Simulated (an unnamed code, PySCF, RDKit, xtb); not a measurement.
**Which structure has the formula GeSi2H8O?**

Given the formula GeSi2H8O and nothing else, which arrangement of the atoms is the most stable in the gas at 298.15 K, and what are its properties?

Plan: many cheap relaxations first (GFN2-xTB), then density-functional screening, relaxation at PBE0-D3(BJ)/pcseg-1, vibrations and a final energy. The numbers are computed, not measured.

7 further runs of the same task are left out: 7 set aside as unsound or not needed.

### Step 1. Candidates

All bonding patterns within simple valence rules are listed by program: one Lewis structure each, at most two rings and one unusual centre or charged pair. O–O, O–halogen and N–halogen bonds and N–N–N chains are not drawn. That gives 21 candidates.

c016 [SiH2-][OH+][GeH2][SiH3]; c170 [OH2+][SiH-][GeH2][SiH3]; c195 O[Si@H]([SiH3])[GeH3]; c215 [SiH3][SiH2][O][GeH3]; c218 [SiH3][OH+][SiH-][GeH3]; c254 [SiH3][O][GeH2][SiH3]; c262 [SiH3][O+]([SiH3])[GeH2-]; c355 [OH2+][SiH-][SiH2][GeH3]; c485 [SiH3][SiH-][OH+][GeH3]; c599 [OH2+][Ge-]([SiH3])[SiH3]; c660 O[SiH2][GeH2][SiH3]; c666 [SiH2-][OH+][SiH2][GeH3]; c723 [OH2+][Si-]([SiH3])[GeH3]; c744 [SiH3][OH+][GeH-][SiH3]; c765 [SiH2-][O+]([SiH3])[GeH3]; c801 O[SiH2][SiH2][GeH3]; c835 [OH][GeH]([SiH3])[SiH3]; c848 [OH2+][GeH-][SiH2][SiH3]; c853 [OH][GeH2][SiH2][SiH3]; c894 [SiH3][SiH2][OH+][GeH2-]; c972 [SiH3]O[SiH2][GeH3].

Candidates are built by distance geometry, with a force field where one applies, in up to four conformers (letters a to d). 4 starts with atoms placed at random are added, to find patterns that the rules miss.

### Step 2. First filter: tight binding

All 48 starts are relaxed the same way. One of them, c638 (atoms placed at random), in full:

Contents of start.xyz:

```xyz
12
c638
Ge     0.073090    -0.626430     1.333580
O     -0.248010     0.642950     2.575660
Si    -0.656290     1.827680    -0.850160
Si     1.007320     0.451020    -0.780280
H     -1.093430     0.844600    -0.225170
H      2.320730     0.023790    -1.340550
H     -0.601100     0.539170    -1.614900
H      1.905300     0.466480     1.584090
H      1.127250     1.503760     0.759400
H      1.410490     1.815720    -1.532510
H      0.304700    -2.248450     1.387150
H      1.943480     1.407670     0.015960
```

The run is started by

```
xtb start.xyz --gfn 2 --opt
```

Standard output, cut to the lines that bear on the results:

```text
* xtb version 6.7.1
[...]
          :  # basis functions                  42          :
[...]
          :  # electrons                        26          :
[...]
          :  Hamiltonian                  GFN2-xTB          :
[...]
          :  net charge                          0          :
          :  unpaired electrons                  0          :
[...]
   *** convergence criteria satisfied after 23 iterations ***
[...]
   *** GEOMETRY OPTIMIZATION CONVERGED AFTER 56 ITERATIONS ***
[...]
   *** convergence criteria satisfied after 3 iterations ***
[...]
         ::                     SUMMARY                     ::
         :::::::::::::::::::::::::::::::::::::::::::::::::::::
         :: total energy             -13.539731757408 Eh    ::
         :: gradient norm              0.000752476510 Eh/a0 ::
         :: HOMO-LUMO gap              3.491560887372 eV    ::
         ::.................................................::
         :: SCC energy               -13.640969402597 Eh    ::
         :: -> isotropic ES            0.051360363068 Eh    ::
         :: -> anisotropic ES          0.000561196612 Eh    ::
         :: -> anisotropic XC          0.008775399548 Eh    ::
         :: -> dispersion             -0.008497040363 Eh    ::
         :: repulsion energy           0.101237645190 Eh    ::
         :: add. restraining           0.000000000000 Eh    ::
         :: total charge              -0.000000000000 e     ::
         :::::::::::::::::::::::::::::::::::::::::::::::::::::
[...]
        13        2.0000           -0.3616123              -9.8400 (HOMO)
        14                         -0.2332998              -6.3484 (LUMO)
[...]
          | TOTAL ENERGY              -13.539731757408 Eh   |
          | GRADIENT NORM               0.000752476510 Eh/α |
          | HOMO-LUMO GAP               3.491560887372 eV   |
           -------------------------------------------------
[...]
```

### Step 3. Distinct minima at GFN2-xTB

47 of the 48 relaxations converged; 3 ended on a minimum already found. 44 distinct structures remain, the lowest 22 here:

```tsv
label	start	SMILES after	spin	energy (kcal/mol)	note
c765a	drawn	[SiH3]O[SiH2][GeH3]	singlet	0.0	bonds changed
c262a	drawn	[GeH2].[SiH3][O][SiH3] ‡	singlet	4.7	fell apart
c254a	drawn	[SiH3][O][GeH2][SiH3]	singlet	17.0	
c215a	drawn	[SiH3][SiH2][O][GeH3]	singlet	33.4	
c215b	drawn	[SiH3][SiH2][O][GeH3]	singlet	33.4	
c016a	drawn	O[SiH2][GeH2][SiH3]	singlet	35.1	bonds changed
c016b	drawn	O[SiH2][GeH2][SiH3]	singlet	35.4	bonds changed
c016c	drawn	O[SiH2][GeH2][SiH3]	singlet	35.9	bonds changed
c660a	drawn	O[SiH2][GeH2][SiH3]	singlet	36.7	
c660b	drawn	O[SiH2][GeH2][SiH3]	singlet	37.0	
c744b	drawn	[OH][SiH3].[SiH3][GeH] ‡	singlet	40.8	loosely bound
c744a	drawn	[OH][SiH3].[SiH3][GeH] ‡	singlet	40.8	loosely bound
c744c	drawn	[OH][SiH3].[SiH3][GeH] ‡	singlet	41.9	loosely bound
c894b	drawn	[GeH2].[OH][SiH2][SiH3] ‡	singlet	47.3	loosely bound
c894c	drawn	[GeH2].[OH][SiH2][SiH3] ‡	singlet	48.1	loosely bound
c835a	drawn	[OH][GeH]([SiH3])[SiH3]	singlet	48.2	
c801c	drawn	O[SiH2][SiH2][GeH3]	singlet	48.5	
c801a	drawn	O[SiH2][SiH2][GeH3]	singlet	49.6	
c801b	drawn	O[SiH2][SiH2][GeH3]	singlet	49.8	
c195a	drawn	O[Si@H]([SiH3])[GeH3]	singlet	50.1	
c864	random	[OH][SiH][GeH2].[SiH4] ‡	singlet	55.9	fell apart
c853a	drawn	[OH][GeH2][SiH2][SiH3]	singlet	62.0
```

‡ marks the bonded skeleton alone, with all bonds drawn single: no Lewis structure was assigned that passes a check against the bond lengths.

### Step 4. Screening with a density functional

A choice of the minima (the low ones first, few conformers of a pattern, up to a cap) and the lowest that fell apart get a single point at r2SCAN-D4/def2-SVP on the tight-binding geometry, and one at HF/STO-3G for comparison. The lowest singlets are also tried as triplets at the same geometry (label ending in t). Within 40 kcal/mol but not screened, among others: c016c, c660a, c660b. The first, c765a:

Contents of input.yaml:

```yaml
basis:
  gaussian:
    orbitals: def2-SVP
crystal:
  periodic: [false, false, false]
  atoms:
    - {symbol: Ge, position_ang: [-0.380038, -0.972172, 0.241121]}
    - {symbol: O, position_ang: [-1.367182, -2.139743, -2.652908]}
    - {symbol: Si, position_ang: [-1.988627, -1.879618, -1.183097]}
    - {symbol: Si, position_ang: [-0.174714, -2.219453, -3.748302]}
    - {symbol: H, position_ang: [-3.107391, -0.963522, -1.402531]}
    - {symbol: H, position_ang: [-2.454844, -3.185580, -0.716049]}
    - {symbol: H, position_ang: [1.105660, -2.233682, -3.039375]}
    - {symbol: H, position_ang: [-0.421976, -3.464933, -4.467022]}
    - {symbol: H, position_ang: [-0.318908, -1.028895, -4.582876]}
    - {symbol: H, position_ang: [-0.884490, 0.125658, 1.134764]}
    - {symbol: H, position_ang: [0.830227, -0.347393, -0.394316]}
    - {symbol: H, position_ang: [0.231045, -1.925403, 1.230510]}
hamiltonian:
  xc: {name: r2SCAN}
  dispersion: d4
scf:
  lower_state_search: "off"
output:
  orbitals: {seedname: orbitals}
```

The run is started by

```
dft run input.yaml --threads 2 --pin off --max-ram 4350MiB --events-out events.jsonl --progress --plain --runs-dir runs
```

Standard output, cut to the lines that bear on the results:

```text
Warning: RAYON_NUM_THREADS=2 ignored (pool sized by the plan → 2); use --threads N
Functional definition: r2SCAN
  name "r2SCAN"
[...]
1350 factors; their error is unknown
[...]
mean field -74435.85037745 eV, -2735.4670469399 hartree, gradient 1.7e-6 eV, S^2 0.000000; 0 other end points of the search recorded, 0 dependent functions left out
reference -74435.85039017 eV, -2735.4670474072 hartree; 38, 38 occupied and 84, 84 virtual orbitals, 1350 factors
Total energy: -74435.91955450 eV, -2735.4695891494 hartree
Checks for a lower state left out: stability, starts, cluster_reference, orbital_swaps, neighbouring_geometries, increment
```

Wall time 3.3 s (2 threads of Intel Xeon Platinum 8259CL at 2.50GHz (Skylake/Cascade Lake), shared host); peak memory 0.18 GiB.

Relative energies in kcal/mol, each column from its lowest structure that stays in one piece:

```tsv
label	SMILES	spin	GFN2-xTB	HF/STO-3G	r2SCAN-D4/def2-SVP
c765a	[SiH3]O[SiH2][GeH3]	singlet	0.0	0.0	0.0
c254a	[SiH3][O][GeH2][SiH3]	singlet	17.0	8.5	11.7
c016b	O[SiH2][GeH2][SiH3]	singlet	35.4	6.4	15.1
c016a	O[SiH2][GeH2][SiH3]	singlet	35.1	6.0	15.3
c215a	[SiH3][SiH2][O][GeH3]	singlet	33.4	5.7	15.4
c215b	[SiH3][SiH2][O][GeH3]	singlet	33.4	6.4	16.1
c262a	[GeH2].[SiH3][O][SiH3] ‡	singlet	4.7	63.3	29.9
c765at	[SiH3]O[SiH2][GeH3]	triplet	–	–	129.0
c254at	[SiH3][O][GeH2][SiH3]	triplet	–	–	141.4
c016bt	O[SiH2][GeH2][SiH3]	triplet	–	–	143.3
```

‡ marks the bonded skeleton alone, with all bonds drawn single: no Lewis structure was assigned that passes a check against the bond lengths.

Measured from c765a, GFN2-xTB misplaces c016b by 20 kcal/mol against r2SCAN-D4/def2-SVP, so minima dropped on its energies alone could hide the lowest isomer.

### Step 5. Third filter: density-functional geometries

6 candidates are relaxed at PBE0-D3(BJ)/pcseg-1 (chosen among the lowest in one piece). The first, c765a:

Changes to input.yaml since step 4:

```diff
@@ -1,4 +1 @@
-basis:
-  gaussian:
-    orbitals: def2-SVP
 crystal:
@@ -18,8 +15,11 @@
     - {symbol: H, position_ang: [0.231045, -1.925403, 1.230510]}
+basis:
+  gaussian:
+    orbitals: pcseg-1.json
 hamiltonian:
-  xc: {name: r2SCAN}
-  dispersion: d4
+  xc: {name: PBE0}
+  dispersion: d3bj
+relax:
+  f_tol: 0.003
 scf:
   lower_state_search: "off"
-output:
-  orbitals: {seedname: orbitals}
```

The basis set pcseg-1 is read from a file made from the Basis Set Exchange's data (not shown).

The run is started by

```
dft run input.yaml --threads 2 --pin off --max-ram 4350MiB --events-out events.jsonl --progress --plain --runs-dir runs
```

Standard output, cut to the lines that bear on the results:

```text
Warning: RAYON_NUM_THREADS=2 ignored (pool sized by the plan → 2); use --threads N
[...]
Functional definition: PBE0
  name "PBE0"
[...]
1194 factors; integrals over basis functions are off by at most 2.8e-4 eV
[...]
mean field -74428.42667709 eV, -2735.1942309836 hartree, gradient 2.3e-6 eV, S^2 0.000000; 0 other end points of the search recorded, 0 dependent functions left out
[...]
Atom 8 at    -0.379691    -1.276858    -4.702471 Å, force     0.000001     0.000238    -0.000210 eV/Å
Atom 9 at    -0.921429    -0.465111     1.538908 Å, force    -0.000263    -0.000058     0.000510 eV/Å
Atom 10 at     0.480271     0.147400    -0.429114 Å, force     0.000140     0.000243    -0.000093 eV/Å
Atom 11 at     0.656619    -2.133029     0.561121 Å, force    -0.000144     0.000174     0.000047 eV/Å
Dipole moment:     0.054625     0.047162    -0.013758 e Å
Checks for a lower state left out: stability, starts, cluster_reference, orbital_swaps, neighbouring_geometries, increment
```

Run time: 2.6 min. Hardware: 2 threads of Intel Xeon Platinum 8259CL at 2.50GHz (Skylake/Cascade Lake), shared host; peak memory 0.28 GiB.

Energy change by step (eV): 0.0000, -0.2585, -0.2804, -0.2852, -0.2866, -0.2920, -0.2939, -0.2986, -0.3017, -0.3071, -0.3123, -0.3171, -0.3184, -0.3202, -0.3208, -0.3209, -0.3212, -0.3213, -0.3213, -0.3213, -0.3213, -0.3213, -0.3214, -0.3214, -0.3214, -0.3214, -0.3214, -0.3214, -0.3214, -0.3214.

After the run. Bond lengths: Ge1–Si3 2.385 Å, O2–Si3 1.662 Å, O2–Si4 1.659 Å, Si3–H5 1.493 Å, Si3–H6 1.490 Å, Si4–H7 1.494 Å, Si4–H8 1.488 Å, Si4–H9 1.491 Å, Ge1–H10 1.539 Å, Ge1–H11 1.539 Å, Ge1–H12 1.538 Å. Some angles: Ge1–Si3–O2 111.0°, Si3–O2–Si4 144.0°, Ge1–Si3–H5 109.3°, Ge1–Si3–H6 110.1°, O2–Si3–H5 109.5°, O2–Si3–H6 108.0°, Si3–Ge1–H10 109.6°, Si3–Ge1–H11 111.1°, Si3–Ge1–H12 111.3°, O2–Si4–H7 109.7°.

### Step 6. After refinement

```tsv
label	spin	r2SCAN-D4/def2-SVP (kcal/mol)	PBE0-D3(BJ)/pcseg-1, relaxed (kcal/mol)	time	note
c765a	singlet	0.0	0.0	2.6 min	
c016b	singlet	15.1	12.7	2.6 min	
c016a	singlet	15.3	12.7	3.4 min	same minimum as c016b
c254a	singlet	11.7	14.4	56 s	
c215a	singlet	15.4	17.6	44 s	
c215b	singlet	16.1	17.6	2.8 min
```

c765a: Bond lengths: Ge1–Si3 2.385 Å, O2–Si3 1.662 Å, O2–Si4 1.659 Å, Si3–H5 1.493 Å, Si3–H6 1.490 Å, Si4–H7 1.494 Å, Si4–H8 1.488 Å, Si4–H9 1.491 Å, Ge1–H10 1.539 Å, Ge1–H11 1.539 Å, Ge1–H12 1.538 Å. Some angles: Ge1–Si3–O2 111.0°, Si3–O2–Si4 144.0°, Ge1–Si3–H5 109.3°, Ge1–Si3–H6 110.1°, O2–Si3–H5 109.5°, O2–Si3–H6 108.0°, Si3–Ge1–H10 109.6°, Si3–Ge1–H11 111.1°, Si3–Ge1–H12 111.3°, O2–Si4–H7 109.7°.

c016b: Bond lengths: Ge1–Si3 2.374 Å, O2–Si3 1.677 Å, Ge1–Si4 2.382 Å, Si3–H5 1.497 Å, Si3–H6 1.497 Å, O2–H7 0.964 Å, Ge1–H8 1.540 Å, Ge1–H9 1.541 Å, Si4–H10 1.491 Å, Si4–H11 1.493 Å, Si4–H12 1.494 Å. Some angles: Ge1–Si3–O2 104.8°, Si3–Ge1–Si4 109.0°, Ge1–Si3–H5 112.3°, Ge1–Si3–H6 110.1°, O2–Si3–H5 111.2°, O2–Si3–H6 111.2°, Si3–Ge1–H8 110.6°, Si3–Ge1–H9 109.2°, Si4–Ge1–H8 110.0°, Si4–Ge1–H9 110.3°.

c016a: Bond lengths: Ge1–Si3 2.374 Å, O2–Si3 1.676 Å, Ge1–Si4 2.382 Å, Si3–H5 1.497 Å, Si3–H6 1.497 Å, O2–H7 0.964 Å, Ge1–H8 1.540 Å, Ge1–H9 1.541 Å, Si4–H10 1.491 Å, Si4–H11 1.493 Å, Si4–H12 1.494 Å. Some angles: Ge1–Si3–O2 104.7°, Si3–Ge1–Si4 109.0°, Ge1–Si3–H5 110.1°, Ge1–Si3–H6 112.3°, O2–Si3–H5 111.2°, O2–Si3–H6 111.2°, Si3–Ge1–H8 110.6°, Si3–Ge1–H9 109.2°, Si4–Ge1–H8 110.0°, Si4–Ge1–H9 110.3°.

c254a: Bond lengths: Ge1–O2 1.820 Å, O2–Si3 1.659 Å, Ge1–Si4 2.379 Å, Si3–H5 1.496 Å, Si3–H6 1.496 Å, Si3–H7 1.489 Å, Ge1–H8 1.542 Å, Ge1–H9 1.542 Å, Si4–H10 1.493 Å, Si4–H11 1.490 Å, Si4–H12 1.490 Å. Some angles: Ge1–O2–Si3 130.3°, O2–Ge1–Si4 103.9°, O2–Ge1–H8 107.3°, O2–Ge1–H9 107.3°, Si4–Ge1–H8 114.3°, Si4–Ge1–H9 114.3°, O2–Si3–H5 111.2°, O2–Si3–H6 111.2°, O2–Si3–H7 108.0°, Ge1–Si4–H10 109.3°.

### Step 7. Are they minima? Harmonic frequencies

The lowest few in one piece go on as finalists (c215a, c215b drop out). Harmonic vibrations at PBE0-D3(BJ)/pcseg-1 test each finalist and give the zero-point energy and the thermal terms. The first, c765a:

Contents of input.yaml:

```yaml
crystal:
  periodic: [false, false, false]
  atoms:
    - {symbol: Ge, position_ang: [-0.319251, -0.993031, 0.224639]}
    - {symbol: O, position_ang: [-1.451504, -2.371621, -2.623665]}
    - {symbol: Si, position_ang: [-2.067774, -1.747185, -1.211630]}
    - {symbol: Si, position_ang: [-0.159226, -2.321575, -3.662184]}
    - {symbol: H, position_ang: [-2.975070, -0.603895, -1.526168]}
    - {symbol: H, position_ang: [-2.857039, -2.817766, -0.539499]}
    - {symbol: H, position_ang: [1.085933, -1.996784, -2.903319]}
    - {symbol: H, position_ang: [-0.023077, -3.655281, -4.306699]}
    - {symbol: H, position_ang: [-0.379691, -1.276858, -4.702471]}
    - {symbol: H, position_ang: [-0.921429, -0.465111, 1.538908]}
    - {symbol: H, position_ang: [0.480271, 0.147400, -0.429114]}
    - {symbol: H, position_ang: [0.656619, -2.133029, 0.561121]}
basis:
  gaussian:
    orbitals: pcseg-1.json
phonons: {}
hamiltonian:
  xc: {name: PBE0}
  dispersion: d3bj
scf:
  lower_state_search: off
```

The basis set pcseg-1 is read from a file made from the Basis Set Exchange's data (not shown).

The run is started by

```
dft run input.yaml --threads 2 --pin off --max-ram 4350MiB --events-out events.jsonl --progress --plain --runs-dir runs
```

Standard output, cut to the lines that bear on the results:

```text
Warning: RAYON_NUM_THREADS=2 ignored (pool sized by the plan → 2); use --threads N
Functional definition: PBE0
  name "PBE0"
[...]
1194 factors; integrals over basis functions are off by at most 3.2e-4 eV
[...]
mean field -74428.74739826 eV, -2735.2060172693 hartree, gradient 2.4e-6 eV, S^2 0.000000; 0 other end points of the search recorded, 0 dependent functions left out
[...]
Atom 11 at     0.656619    -2.133029     0.561121 Å, force    -0.000153     0.000223     0.000117 eV/Å
Dipole moment:     0.054626     0.047161    -0.013762 e Å
Vibrations: 26.37 49.53 65.83 107.29 169.77 345.10 349.29 470.72 581.15 595.42 717.28 725.08 738.32 775.60 864.82 887.82 896.44 948.89 951.88 958.07 992.56 1085.08 2146.37 2152.11 2155.29 2240.72 2244.25 2258.04 2260.93 2278.63 cm⁻¹, zero-point energy 1.924150 eV
Checks for a lower state left out: stability, starts, cluster_reference, orbital_swaps, neighbouring_geometries, increment
```

Run time: 5 min. Hardware: 2 threads of Intel Xeon Platinum 8259CL at 2.50GHz (Skylake/Cascade Lake), shared host; peak memory 0.28 GiB.

### Step 8. Thermal terms of the finalists

At 298.15 K and 1 atm, ideal gas, rigid rotor and harmonic oscillator:

```tsv
label	SMILES	spin	point group	lowest mode (cm⁻¹)	zero-point (kcal/mol)	G − E (kcal/mol)
c765a	[SiH3]O[SiH2][GeH3]	singlet	C1	26	44.4	21.3
c016b	O[SiH2][GeH2][SiH3]	singlet	C1	29	45.2	22.6
c254a	[SiH3][O][GeH2][SiH3]	singlet	Cs	23	44.0	21.4
```

Chiral structures get −RT ln 2 for their mirror image.

### Step 9. Energies at the top level

Single points at CCSD(T)/def2-SVP + MP2/def2-TZVPP - MP2/def2-SVP on the refined geometries decide the order.

c765a, CCSD(T)/def2-SVP:

Changes to input.yaml since step 7:

```diff
@@ -16,9 +16,3 @@
 basis:
-  gaussian:
-    orbitals: pcseg-1.json
-phonons: {}
-hamiltonian:
-  xc: {name: PBE0}
-  dispersion: d3bj
-scf:
-  lower_state_search: off
+  gaussian: {orbitals: def2-SVP}
+correlation: {method: ccsd_t, frozen_orbitals: {O: 1, Si: 5, Ge: 9, H: 0}}
```

The run is started by

```
dft run input.yaml --threads 2 --pin off --max-ram 4350MiB --events-out events.jsonl --progress --plain --runs-dir runs
```

Standard output, cut to the lines that bear on the results:

```text
Warning: RAYON_NUM_THREADS=2 ignored (pool sized by the plan → 2); use --threads N
Functional definition: HF
  name "HF"
[...]
1183 factors; integrals over basis functions are off by at most 1.3e-3 eV
[...]
mean field -74350.18615196 eV, -2732.3189447184 hartree, gradient 1.9e-6 eV, S^2 0.000000; 0 other end points of the search recorded, 0 dependent functions left out
20 core orbitals not correlated: weight in the atoms' cores, before any rotation towards them, 1.000 or more for the frozen orbitals, at most 0.000 for the correlated occupied ones
reference -74350.18615196 eV, -2732.3189447184 hartree; 18, 18 occupied and 84, 84 virtual orbitals, 1183 factors
second order -16.86177094 eV of doubles, -0.00000000 eV of singles
cycle   1  -17.56511329 eV  change   -7.0e-1 eV  update   1.1e-1
[...]
cycle   8  -18.31118744 eV  change    5.0e-6 eV  update   3.6e-5
perturbative correction -0.44958160 eV, -0.0165218190 hartree
Total energy: -74368.94692100 eV, -2733.0083902639 hartree
```

It took 18 s on 2 threads of Intel Xeon Platinum 8259CL at 2.50GHz (Skylake/Cascade Lake), shared host; peak memory 0.63 GiB.

### Step 10. c765a at MP2/def2-TZVPP

Changes to input.yaml since step 9:

```diff
@@ -16,3 +16,9 @@
 basis:
-  gaussian: {orbitals: def2-SVP}
-correlation: {method: ccsd_t, frozen_orbitals: {O: 1, Si: 5, Ge: 9, H: 0}}
+  gaussian:
+    orbitals: def2-TZVPP
+magnetization:
+  spin_polarized: false
+  initial_magnetization: 0
+correlation:
+  method: mp2
+  frozen_orbitals: {O: 1, Si: 5, Ge: 9, H: 0}
```

The run is started by

```
dft run input.yaml --threads 2 --pin off --max-ram 4350MiB --events-out events.jsonl --progress --plain --runs-dir runs
```

Standard output, cut to the lines that bear on the results:

```text
Warning: RAYON_NUM_THREADS=2 ignored (pool sized by the plan → 2); use --threads N
Functional definition: HF
  name "HF"
[...]
1603 factors; integrals over basis functions are off by at most 8.9e-4 eV
[...]
mean field -74365.85501181 eV, -2732.8947646971 hartree, gradient 2.3e-6 eV, S^2 0.000000; 0 other end points of the search recorded, 0 dependent functions left out
20 core orbitals not correlated: weight in the atoms' cores, before any rotation towards them, 1.000 or more for the frozen orbitals, at most 0.000 for the correlated occupied ones
reference -74365.85501181 eV, -2732.8947646971 hartree; 18, 18 occupied and 237, 237 virtual orbitals, 1603 factors
second order -20.45308783 eV of doubles, -0.00000000 eV of singles
Total energy: -74386.30809964 eV, -2733.6464018114 hartree
```

It took 15 s on 2 threads of Intel Xeon Platinum 8259CL at 2.50GHz (Skylake/Cascade Lake), shared host; peak memory 0.75 GiB.

### Step 11. c016b at CCSD(T)/def2-SVP

Contents of input.yaml:

```yaml
basis:
  gaussian: {orbitals: def2-SVP}
crystal:
  periodic: [false, false, false]
  atoms:
    - {symbol: Ge, position_ang: [0.551397, 0.210141, -0.321486]}
    - {symbol: O, position_ang: [1.640288, -2.811844, -0.713099]}
    - {symbol: Si, position_ang: [0.167821, -2.046128, -0.950534]}
    - {symbol: Si, position_ang: [1.971788, 0.251013, 1.589986]}
    - {symbol: H, position_ang: [-0.284175, -2.170438, -2.371788]}
    - {symbol: H, position_ang: [-0.899031, -2.645706, -0.088516]}
    - {symbol: H, position_ang: [1.685992, -3.754514, -0.909880]}
    - {symbol: H, position_ang: [1.200926, 0.992279, -1.477771]}
    - {symbol: H, position_ang: [-0.797180, 0.883556, -0.000457]}
    - {symbol: H, position_ang: [3.326060, -0.251432, 1.221058]}
    - {symbol: H, position_ang: [1.396555, -0.622682, 2.655192]}
    - {symbol: H, position_ang: [2.095307, 1.640314, 2.124898]}
correlation: {method: ccsd_t, frozen_orbitals: {O: 1, Si: 5, Ge: 9, H: 0}}
```

The run is started by

```
dft run input.yaml --threads 2 --pin off --max-ram 4350MiB --events-out events.jsonl --progress --plain --runs-dir runs
```

Standard output, cut to the lines that bear on the results:

```text
Warning: RAYON_NUM_THREADS=2 ignored (pool sized by the plan → 2); use --threads N
Functional definition: HF
  name "HF"
[...]
1186 factors; integrals over basis functions are off by at most 1.3e-3 eV
[...]
mean field -74349.16880717 eV, -2732.2815579870 hartree, gradient 8.9e-7 eV, S^2 0.000000; 0 other end points of the search recorded, 0 dependent functions left out
20 core orbitals not correlated: weight in the atoms' cores, before any rotation towards them, 1.000 or more for the frozen orbitals, at most 0.000 for the correlated occupied ones
reference -74349.16880717 eV, -2732.2815579870 hartree; 18, 18 occupied and 84, 84 virtual orbitals, 1186 factors
second order -17.02700613 eV of doubles, -0.00000000 eV of singles
cycle   1  -17.77051695 eV  change   -7.4e-1 eV  update   1.1e-1
[...]
cycle   8  -18.48287146 eV  change   -4.9e-6 eV  update   3.5e-5
perturbative correction -0.46893271 eV, -0.0172329592 hartree
Total energy: -74368.12061134 eV, -2732.9780239441 hartree
```

Wall time 18 s (2 threads of Intel Xeon Platinum 8259CL at 2.50GHz (Skylake/Cascade Lake), shared host); peak memory 0.63 GiB.

(Continued in part 2 of 2.)
